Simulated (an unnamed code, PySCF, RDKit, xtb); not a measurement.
# Ga2H4S2F2: which of the isomers drawn lies lowest?, part 3 of 3

Which of a sample of isomers of Ga2H4S2F2 is the most stable in the gas at 298.15 K, and what are its properties? The sample is small against all isomers, and the most stable one of this formula need not be in it. One structure proposed beforehand is put among the starts (marked given), to see whether the search confirms or beats it.

xtb, the unnamed code and PySCF; isolated molecules. Earlier steps stand in the parts before.

## Step 12: c839a at CCSD(T)/def2-SVP

Contents of input.yaml:

```yaml
crystal:
  periodic: [false, false, false]
  atoms:
    - {symbol: F, position_ang: [-2.024115, 0.224419, -1.544865]}
    - {symbol: F, position_ang: [-0.017677, -1.742557, 1.884906]}
    - {symbol: Ga, position_ang: [-0.426694, 0.930239, -1.300160]}
    - {symbol: Ga, position_ang: [1.037512, -0.505190, 1.202770]}
    - {symbol: S, position_ang: [0.965024, -1.015309, -1.138738]}
    - {symbol: S, position_ang: [-0.431026, 1.384101, 1.054016]}
    - {symbol: H, position_ang: [0.160284, 2.069207, -2.172777]}
    - {symbol: H, position_ang: [-0.110475, -1.822248, -0.972341]}
    - {symbol: H, position_ang: [2.452350, -0.177762, 1.745245]}
    - {symbol: H, position_ang: [-1.522083, 0.603901, 1.244845]}
basis:
  gaussian: {orbitals: def2-SVP}
correlation: {method: ccsd_t, frozen_orbitals: {H: 0, S: 5, Ga: 9, F: 1}}
```

Started as:

```
dft run input.yaml --threads 2 --pin off --max-ram 6090MiB --events-out events.jsonl --progress --plain --runs-dir runs
```

What it wrote, cut to the lines that bear on the results:

```text
Warning: RAYON_NUM_THREADS=2 ignored (pool sized by the plan → 2); use --threads N
Functional definition: HF
  name "HF"
[...]
1422 factors; integrals over basis functions are off by at most 1.3e-3 eV
[...]
mean field -131759.00014793 eV, -4842.0539459785 hartree, gradient 6.6e-7 eV, S^2 0.000000; 0 other end points of the search recorded, 0 dependent functions left out
30 core orbitals not correlated: weight in the atoms' cores, before any rotation towards them, 1.000 or more for the frozen orbitals, at most 0.000 for the correlated occupied ones
reference -131759.00014793 eV, -4842.0539459785 hartree; 28, 28 occupied and 90, 90 virtual orbitals, 1422 factors
second order -29.26638123 eV of doubles, -0.00000000 eV of singles
cycle   1  -28.83082796 eV  change    4.4e-1 eV  update   1.4e-1
[...]
cycle   8  -29.86454416 eV  change    5.5e-5 eV  update   5.8e-5
perturbative correction -0.80868101 eV, -0.0297184790 hartree
Total energy: -131789.67337310 eV, -4843.1811662122 hartree
```

Run time: 50 s. Hardware: 2 threads of Arm Neoverse V2, shared host; peak memory 1.1 GiB.

## Step 13: Putting it together

Energies in kcal/mol from c280a; G adds the thermal terms to the CCSD(T)/def2-SVP + MP2/def2-TZVPP - MP2/def2-SVP energy. The columns left of the relaxed level are at the tight-binding geometries.

```tsv
label	SMILES	spin	GFN2-xTB	HF/STO-3G	r2SCAN-D4/def2-SVP	PBE0-D4/def2-SVP	HF/def2-SVP	MP2/def2-SVP	CCSD(T)/def2-SVP + MP2/def2-TZVPP - MP2/def2-SVP	G	share at equilibrium	T1
c280a	[F][GaH]1[F][GaH]([SH])[SH]1 ‡	singlet	0.0	0.0	0.0	0.0	0.0	0.0	0.0	0.0	99.6 %	0.013
c079a	[F][Ga@H-]1[SH+][Ga@H-]([F])[SH+]1	singlet	-1.9	3.2	-0.1	4.1	6.8	5.3	2.7	3.8	0.2 %	0.013
c839b	[F][GaH-]1[SH+][GaH-]([F])[SH+]1	singlet	-2.2	3.5	-0.1	3.9	6.5	5.1	2.7	3.8	0.2 %	0.013
c839a	[F][GaH]1[SH][GaH]([F])[SH]1 ‡	singlet	-4.0	2.5	-1.5	3.2	6.3	4.3	2.7	4.2	0.1 %	0.013
```

‡ marks the bonded skeleton alone, with all bonds drawn single: no Lewis structure was assigned that passes a check against the bond lengths.

Lowest found: c280a, `[F][GaH]1[F][GaH]([SH])[SH]1` ‡, a singlet. Bond lengths: F1–Ga3 1.766 Å, F2–Ga3 1.921 Å, F2–Ga4 1.966 Å, Ga3–S5 2.364 Å, Ga4–S5 2.452 Å, Ga4–S6 2.195 Å, Ga3–H7 1.544 Å, S5–H8 1.354 Å, Ga4–H9 1.551 Å, S6–H10 1.357 Å. Some angles: F1–Ga3–F2 100.0°, F1–Ga3–S5 101.2°, F2–Ga3–S5 86.8°, Ga3–F2–Ga4 104.0°, F2–Ga4–S5 83.4°, F2–Ga4–S6 105.8°, S5–Ga4–S6 107.5°, Ga3–S5–Ga4 79.0°, F1–Ga3–H7 125.0°, F2–Ga3–H7 113.3°.

```xyz
10

F    -0.3323    1.2033   -1.7646
F    -0.0554    1.9961    0.9347
Ga   -0.8938    0.6727   -0.1765
Ga    1.8116    1.3942    1.0660
S     0.8543   -0.7821    0.4677
S     2.8209    2.1831   -0.7167
H    -2.3674    0.4048    0.1981
H     0.3398   -1.0492    1.6913
H     2.2334    1.4190    2.5580
H     1.7343    1.9403   -1.4933
```

‡ marks the bonded skeleton alone, with all bonds drawn single: no Lewis structure was assigned that passes a check against the bond lengths.

## Step 14: Density, orbitals and dipole (PBE0/def2-SVPD)

Contents of input.yaml:

```yaml
crystal:
  periodic: [false, false, false]
  atoms:
    - {symbol: F, position_ang: [-0.332276, 1.203325, -1.764624]}
    - {symbol: F, position_ang: [-0.055373, 1.996054, 0.934688]}
    - {symbol: Ga, position_ang: [-0.893845, 0.672742, -0.176522]}
    - {symbol: Ga, position_ang: [1.811578, 1.394212, 1.066011]}
    - {symbol: S, position_ang: [0.854261, -0.782083, 0.467719]}
    - {symbol: S, position_ang: [2.820855, 2.183150, -0.716652]}
    - {symbol: H, position_ang: [-2.367389, 0.404828, 0.198117]}
    - {symbol: H, position_ang: [0.339774, -1.049244, 1.691284]}
    - {symbol: H, position_ang: [2.233374, 1.418969, 2.557997]}
    - {symbol: H, position_ang: [1.734347, 1.940289, -1.493303]}
basis:
  gaussian: {orbitals: def2-SVPD}
hamiltonian: {xc: pbe0}
output: {forces: true, orbitals: {seedname: orbitals}}
```

Started as:

```
dft run input.yaml --threads 2 --pin off --max-ram 6090MiB --events-out events.jsonl --progress --plain --runs-dir runs
```

What it wrote, cut to the lines that bear on the results:

```text
Warning: RAYON_NUM_THREADS=2 ignored (pool sized by the plan → 2); use --threads N
[... 2 set-up lines as earlier in the session ...]
[...]
1977 factors; integrals over basis functions are off by at most 1.3e-3 eV
[...]
mean field -131881.06483971 eV, -4846.5397406629 hartree, gradient 6.9e-5 eV, S^2 0.000000; 0 other end points of the search recorded, 0 dependent functions left out
[...]
Atom 5 at     2.820855     2.183150    -0.716652 Å, force     0.070030     0.047493    -0.059377 eV/Å
Atom 6 at    -2.367389     0.404828     0.198117 Å, force     0.034399     0.010510    -0.025031 eV/Å
Atom 7 at     0.339774    -1.049244     1.691284 Å, force    -0.010202     0.001926     0.018325 eV/Å
Atom 8 at     2.233374     1.418969     2.557997 Å, force     0.002867     0.018929    -0.039036 eV/Å
Atom 9 at     1.734347     1.940289    -1.493303 Å, force     0.014166     0.009538    -0.040980 eV/Å
Dipole moment:    -0.292380    -0.474147     0.597946 e Å
```

Wall time 11 s (2 threads of Arm Neoverse V2, shared host); peak memory 0.84 GiB.

## Step 15: Electronic excitations (TD-CAM-B3LYP/def2-SVPD)

An in-house driver calls PySCF's response routines at TD-CAM-B3LYP/def2-SVPD; it has no typed input.

What it wrote:

```text
coarse grid: 47952 points
cycle   1  E = -4847.5414319651  dE = -7.345e-01  |g| = 1.044e+00  |ddm| = 3.820e+00
cycle   2  E = -4847.4035999726  dE =  1.378e-01  |g| = 1.489e+00  |ddm| = 2.381e+00
cycle   3  E = -4847.7198508741  dE = -3.163e-01  |g| = 1.174e-01  |ddm| = 1.269e+00
cycle   4  E = -4847.7221917401  dE = -2.341e-03  |g| = 4.608e-02  |ddm| = 1.634e-01
cycle   5  E = -4847.7225346916  dE = -3.430e-04  |g| = 9.191e-03  |ddm| = 4.631e-02
cycle   6  E = -4847.7225570402  dE = -2.235e-05  |g| = 3.124e-03  |ddm| = 1.648e-02
cycle   7  E = -4847.7225590351  dE = -1.995e-06  |g| = 1.471e-03  |ddm| = 4.581e-03
final grid: 94768 points
cycle   8  E = -4847.7225663884  dE =  6.709e-08  |g| = 2.001e-03  |ddm| = 3.266e-03
cycle   9  E = -4847.7225658036  dE =  5.847e-07  |g| = 2.810e-03  |ddm| = 3.124e-03
cycle  10  E = -4847.7225669949  dE = -1.191e-06  |g| = 1.041e-04  |ddm| = 1.758e-03
cycle  11  E = -4847.7225669968  dE = -1.866e-09  |g| = 2.261e-05  |ddm| = 1.090e-04
cycle  12  E = -4847.7225669969  dE = -1.455e-10  |g| = 9.506e-06  |ddm| = 4.766e-05
converged SCF energy = -4847.7225669969

Static polarisability (au): isotropic 95.713, principal 83.350 94.469 109.320

Singlet excitations
state   eV       nm        f      main configurations
  1   5.8443    212.1   0.02584   H->L+2 0.68
  2   6.1431    201.8   0.02562   H->L 0.44, H->L+1 0.24, H->L+5 0.10
  3   6.3316    195.8   0.03356   H->L+3 0.32, H->L+4 0.24, H->L+1 0.18
  4   6.6898    185.3   0.01748   H->L+1 0.35, H->L 0.30, H->L+2 0.08
  5   7.0198    176.6   0.00633   H->L+3 0.37, H->L+4 0.19
  6   7.3101    169.6   0.05651   H-1->L 0.60, H-1->L+1 0.13
  7   7.3797    168.0   0.02928   H-1->L+1 0.19, H-3->L+1 0.12, H->L+5 0.11
  8   7.4397    166.7   0.00529   H->L+5 0.25, H-3->L+1 0.21

Triplet excitations (Tamm-Dancoff, eV): 5.4620 5.7402 5.9395
```

The roots found:

```tsv
excited state	energy (eV)	strength
1	5.844	0.0258
2	6.143	0.0256
3	6.332	0.0336
4	6.690	0.0175
5	7.020	0.0063
6	7.310	0.0565
7	7.380	0.0293
8	7.440	0.0053
```

## Step 16: NMR shieldings (GIAO PBE0/pcSseg-1)

An in-house driver calls PySCF's response routines at GIAO PBE0/pcSseg-1; it has no typed input.

What it wrote:

```text
coarse grid: 47952 points
cycle   1  E = -4846.7048384141  dE = -7.439e-01  |g| = 1.580e+00  |ddm| = 3.193e+00
cycle   2  E = -4846.3147597592  dE =  3.901e-01  |g| = 2.276e+00  |ddm| = 2.088e+00
cycle   3  E = -4846.9418642621  dE = -6.271e-01  |g| = 2.997e-01  |ddm| = 1.440e+00
cycle   4  E = -4846.9542684518  dE = -1.240e-02  |g| = 9.833e-02  |ddm| = 2.119e-01
cycle   5  E = -4846.9553741781  dE = -1.106e-03  |g| = 1.429e-02  |ddm| = 6.200e-02
cycle   6  E = -4846.9554134186  dE = -3.924e-05  |g| = 5.631e-03  |ddm| = 1.690e-02
cycle   7  E = -4846.9554173955  dE = -3.977e-06  |g| = 1.430e-03  |ddm| = 3.754e-03
final grid: 94768 points
cycle   8  E = -4846.9554305554  dE =  1.156e-07  |g| = 1.975e-03  |ddm| = 3.337e-03
cycle   9  E = -4846.9554297349  dE =  8.205e-07  |g| = 3.047e-03  |ddm| = 3.792e-03
cycle  10  E = -4846.9554312772  dE = -1.542e-06  |g| = 2.634e-04  |ddm| = 2.093e-03
cycle  11  E = -4846.9554312909  dE = -1.363e-08  |g| = 4.351e-05  |ddm| = 2.283e-04
cycle  12  E = -4846.9554312911  dE = -2.183e-10  |g| = 5.008e-06  |ddm| = 2.549e-05
converged SCF energy = -4846.9554312911

GIAO shielding tensors (ppm)
atom      isotropic    diamagn.    paramagn.     s11        s22        s33       span
  0 F      345.949     477.835    -131.886    286.525    373.110    378.213     91.688
  1 F      301.100     482.022    -180.923    234.296    298.810    370.192    135.896
  2 Ga    1541.910    2639.300   -1097.391   1378.368   1485.854   1761.507    383.139
  3 Ga    1418.319    2637.792   -1219.473   1199.560   1296.078   1759.319    559.760
  4 S      656.734    1059.289    -402.555    597.241    681.325    691.637     94.396
  5 S      702.437    1057.908    -355.471    623.112    699.493    784.706    161.594
  6 H       26.223      27.472      -1.250     19.518     19.758     39.392     19.874
  7 H       29.511      30.166      -0.654     23.710     24.351     40.472     16.762
  8 H       25.870      26.975      -1.105     19.120     19.898     38.592     19.472
  9 H       28.545      31.179      -2.634     17.830     27.759     40.046     22.216
```

Isotropic shieldings (absolute, not shifts):

```tsv
atoms	shielding (ppm)
F1	345.9
F2	301.1
Ga3	1541.9
Ga4	1418.3
S5	656.7
S6	702.4
H7	26.22
H8	29.51
H9	25.87
H10	28.55
```

## Step 17: The cation at the same geometry (PBE0/def2-SVPD)

input.yaml, as its differences from that of step 14:

```diff
@@ -15,3 +15,4 @@
   gaussian: {orbitals: def2-SVPD}
+total_charge: 1
+magnetization: {spin_polarized: true, initial_magnetization: 1}
 hamiltonian: {xc: pbe0}
-output: {forces: true, orbitals: {seedname: orbitals}}
```

Started as:

```
dft run input.yaml --threads 2 --pin off --max-ram 6090MiB --events-out events.jsonl --progress --plain --runs-dir runs
```

What it wrote, cut to the lines that bear on the results:

```text
Warning: RAYON_NUM_THREADS=2 ignored (pool sized by the plan → 2); use --threads N
[... 2 set-up lines as earlier in the session ...]
[...]
1977 factors; integrals over basis functions are off by at most 1.3e-3 eV
[...]
mean field -131871.48525783 eV, -4846.1876975221 hartree, gradient 1.6e-5 eV, S^2 0.755669; 3 other end points of the search recorded, 0 dependent functions left out
reference -131871.48531364 eV, -4846.1876995731 hartree; 58, 57 occupied and 150, 151 virtual orbitals, 1977 factors
Total energy: -131871.48531364 eV, -4846.1876995731 hartree
```

Run time: 27 s. Hardware: 2 threads of Arm Neoverse V2, shared host; peak memory 1.2 GiB.

Difference from the parent: 9.58 eV.

## Step 18: The anion at the same geometry (PBE0/def2-SVPD)

input.yaml, as its differences from that of step 17:

```diff
@@ -14,5 +14,11 @@
 basis:
-  gaussian: {orbitals: def2-SVPD}
-total_charge: 1
-magnetization: {spin_polarized: true, initial_magnetization: 1}
-hamiltonian: {xc: pbe0}
+  gaussian:
+    orbitals: def2-SVPD
+total_charge: -1
+magnetization:
+  spin_polarized: true
+  initial_magnetization: 1
+hamiltonian:
+  xc: {name: PBE0}
+scf:
+  lower_state_search: off
```

Started as:

```
dft run input.yaml --threads 2 --pin off --max-ram 6090MiB --events-out events.jsonl --progress --plain --runs-dir runs
```

What it wrote, cut to the lines that bear on the results:

```text
Warning: RAYON_NUM_THREADS=2 ignored (pool sized by the plan → 2); use --threads N
[... 2 set-up lines as earlier in the session ...]
[...]
1977 factors; integrals over basis functions are off by at most 1.3e-3 eV
[...]
mean field -131880.57619669 eV, -4846.5217833630 hartree, gradient 4.7e-6 eV, S^2 0.751504; 0 other end points of the search recorded, 0 dependent functions left out
reference -131880.57624943 eV, -4846.5217853012 hartree; 59, 58 occupied and 149, 150 virtual orbitals, 1977 factors
Total energy: -131880.57624943 eV, -4846.5217853012 hartree
Checks for a lower state left out: stability, starts, cluster_reference, orbital_swaps, neighbouring_geometries, increment
```

Run time: 30 s. Hardware: 2 threads of Arm Neoverse V2, shared host; peak memory 0.88 GiB.

Parent less the species with the added electron: -0.49 eV. The extra electron isn't bound at this geometry, so the number measures the basis, not the molecule.

## Step 19: The triplet at the same geometry (PBE0/def2-SVPD)

Contents of input.yaml:

```yaml
crystal:
  periodic: [false, false, false]
  atoms:
    - symbol: F
      position_ang: [-0.332276, 1.203325, -1.764624]
    - symbol: F
      position_ang: [-0.055373, 1.996054, 0.934688]
    - symbol: Ga
      position_ang: [-0.893845, 0.672742, -0.176522]
    - symbol: Ga
      position_ang: [1.811578, 1.394212, 1.066011]
    - symbol: S
      position_ang: [0.854261, -0.782083, 0.467719]
    - symbol: S
      position_ang: [2.820855, 2.183150, -0.716652]
    - symbol: H
      position_ang: [-2.367389, 0.404828, 0.198117]
    - symbol: H
      position_ang: [0.339774, -1.049244, 1.691284]
    - symbol: H
      position_ang: [2.233374, 1.418969, 2.557997]
    - symbol: H
      position_ang: [1.734347, 1.940289, -1.493303]
basis:
  gaussian:
    orbitals: def2-SVPD
magnetization:
  spin_polarized: true
  initial_magnetization: 2
hamiltonian:
  xc: pbe0
```

Started as:

```
dft run input.yaml --threads 2 --pin off --max-ram 6090MiB --events-out events.jsonl --progress --plain --runs-dir runs
```

What it wrote, cut to the lines that bear on the results:

```text
Warning: RAYON_NUM_THREADS=2 ignored (pool sized by the plan → 2); use --threads N
[... 2 set-up lines as earlier in the session ...]
[...]
1977 factors; integrals over basis functions are off by at most 1.3e-3 eV
[...]
mean field -131875.50331119 eV, -4846.3353582596 hartree, gradient 8.7e-6 eV, S^2 2.007621; 8 other end points of the search recorded, 0 dependent functions left out
reference -131875.50336242 eV, -4846.3353601423 hartree; 59, 57 occupied and 149, 151 virtual orbitals, 1977 factors
Total energy: -131875.50336242 eV, -4846.3353601423 hartree
```

Run time: 82 s. Hardware: 2 threads of Arm Neoverse V2, shared host; peak memory 1.3 GiB.

It lies 5.56 eV above the singlet.

## Step 20: Results

This closing draws on all 3 parts.

| quantity | value |
| --- | --- |
| lowest structure found | [F][GaH]1[F][GaH]([SH])[SH]1 ‡, singlet |
| next finalist | [F][Ga@H-]1[SH+][Ga@H-]([F])[SH+]1, singlet, 3.8 kcal/mol higher in G |
| share at equilibrium, among the finalists | 99.6 % |
| funnel | 56 starts, 51 minima at GFN2-xTB, 12 screening runs, 1 rescued, 4 relaxed, 4 ranked |
| dipole moment (PBE0/def2-SVPD) | 3.93 D |
| HOMO energy (PBE0/def2-SVPD) | -7.47 eV |
| LUMO energy (PBE0/def2-SVPD) | -0.75 eV |
| HOMO–LUMO gap (PBE0/def2-SVPD) | 6.71 eV |
| lowest excitation (TD-CAM-B3LYP/def2-SVPD) | 5.84 eV (f = 0.026) |
| strongest of the states computed, same level | 7.31 eV (f = 0.057) |
| lowest triplet excitation, same level, Tamm-Dancoff | 5.46 eV |
| vertical ionisation energy | 9.58 eV |
| vertical electron affinity | -0.49 eV (unbound: the value depends on the basis) |
| vertical triplet less singlet | +5.56 eV |

In words: `[F][GaH]1[F][GaH]([SH])[SH]1` ‡ comes out lowest. Among the finalists first place is clear (3.8 kcal/mol); structures outside the list aren't covered. With 10 minima in the window unscreened, the next finalist need not be the second lowest, and margin and share hold for the finalists alone. HF/STO-3G, PBE0-D4/def2-SVP, HF/def2-SVP and MP2/def2-SVP already put its bonding pattern lowest among the structures in one piece; GFN2-xTB and r2SCAN-D4/def2-SVP favour the singlet [F][GaH]1[SH][GaH]([F])[SH]1 ‡. 10 minima inside the window were never screened. The search beats the structure proposed beforehand. Lowest found is not proven lowest: the search is finite, and each finalist counts with one conformer. The lowest isomer need not be the one that is made and kept in a bottle, which depends on barriers.

‡ marks the bonded skeleton alone, with all bonds drawn single: no Lewis structure was assigned that passes a check against the bond lengths.
